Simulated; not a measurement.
# Zr2N: the cost of one run

Program: an electronic-structure code. Level of theory: DFT PBE+D3(BJ), scalar-relativistic, plane waves, PAW. These are calculated values, not measurements.

## 1. The starting structure

The structure is trigonal, space group P-3m1 (No. 164). Conventional cell: a = 3.245 Å, b = 3.245 Å, c = 30.000 Å, α = 90.00°, β = 90.00°, γ = 120.00°. Around Zr (site symmetry 3m) lie 3 N at 2.29 Å. Around N (site symmetry -3m) lie 6 Zr at 2.29 Å.

Structure file:

```cif
data_structure
_symmetry_space_group_name_H-M 'P-3m1'
_symmetry_Int_Tables_number 164
_cell_length_a 3.2447
_cell_length_b 3.2447
_cell_length_c 30.0000
_cell_angle_alpha 90.000
_cell_angle_beta 90.000
_cell_angle_gamma 120.000
_cell_volume 273.53
loop_
_atom_site_label
_atom_site_type_symbol
_atom_site_symmetry_multiplicity
_atom_site_Wyckoff_symbol
_atom_site_fract_x
_atom_site_fract_y
_atom_site_fract_z
_atom_site_occupancy
Zr1 Zr 2 d 0.33333 0.66667 0.54361 1
N1 N 1 b 0.00000 0.00000 0.50000 1
```

## 7. The grid

Atoms count from 1 in the order of the input.

The upper layer of a bilayer is slid over the lower one; relaxed at each slide: the heights of all atoms; the origin of the map has Zr5 above Zr1.

First coordinate, slide of the upper layer along the first cell vector, from Zr5 above Zr1: 6 values from 0.000 to 0.833, periodic. Second coordinate, slide of the upper layer along the second cell vector, from Zr5 above Zr1: 6 values from 0.000 to 0.833, periodic.

Relaxed at each point: the heights of all atoms. Points are written as (first, second).

The two vectors of the plane (Å): (3.217, 0.000, 0.000); (-1.609, 2.786, 0.000).

(The set-up runs are not shown.)

## 8. The run at (0/6, 0/6) of the map's two axes

input.yaml

```yaml
crystal:
  lattice:
    - [3.2172303419, 0.0, 0.0]
    - [-1.608615171, 2.7862032059, 0.0]
    - [0.0, 0.0, 22.4911024946]
  atoms:
    - { symbol: Zr, position: [0.3333333333, 0.6666666667, 0.3110363865] }
    - { symbol: Zr, position: [0.6666666667, 0.3333333333, 0.2000791202] }
    - { symbol: "N", position: [0.0, 0.0, 0.2555577533] }
    - { symbol: Zr, position: [0.6666666667, 0.3333333333, 0.6042879622] }
    - { symbol: Zr, position: [0.3333333333, 0.6666666667, 0.493330696] }
    - { symbol: "N", position: [1.0, 1.0, 0.5488093291] }
basis:
  ecutwfc: 420
kpoints:
  mp_grid: { grid: [12, 12, 1] }
hamiltonian:
  xc: pbe
  dispersion: d3bj
scf:
  occupations: { method: gaussian, width: 0.1 }
output:
  forces: true
  eigenvalues: true
relax:
  adjacent_minimum: "off"
  f_tol: 0.003
  max_steps: 20
  constraints: [{ site: 1 }, { sites: [0, 2, 3, 4, 5], fix: xy }]
efield:
  axis: 3
  dipole_correction: true
  ramp_width: 0.04
```

The run is started by

```
dft run input.yaml --threads 1 --pin off --max-ram 3072MiB --backend cpu --events-out ev --progress --plain --runs-dir out
```

Q: Estimate wall time and peak memory on 1 thread of Arm Neoverse V1, shared host.

About 2.1 min, with a peak of 0.44 GiB.
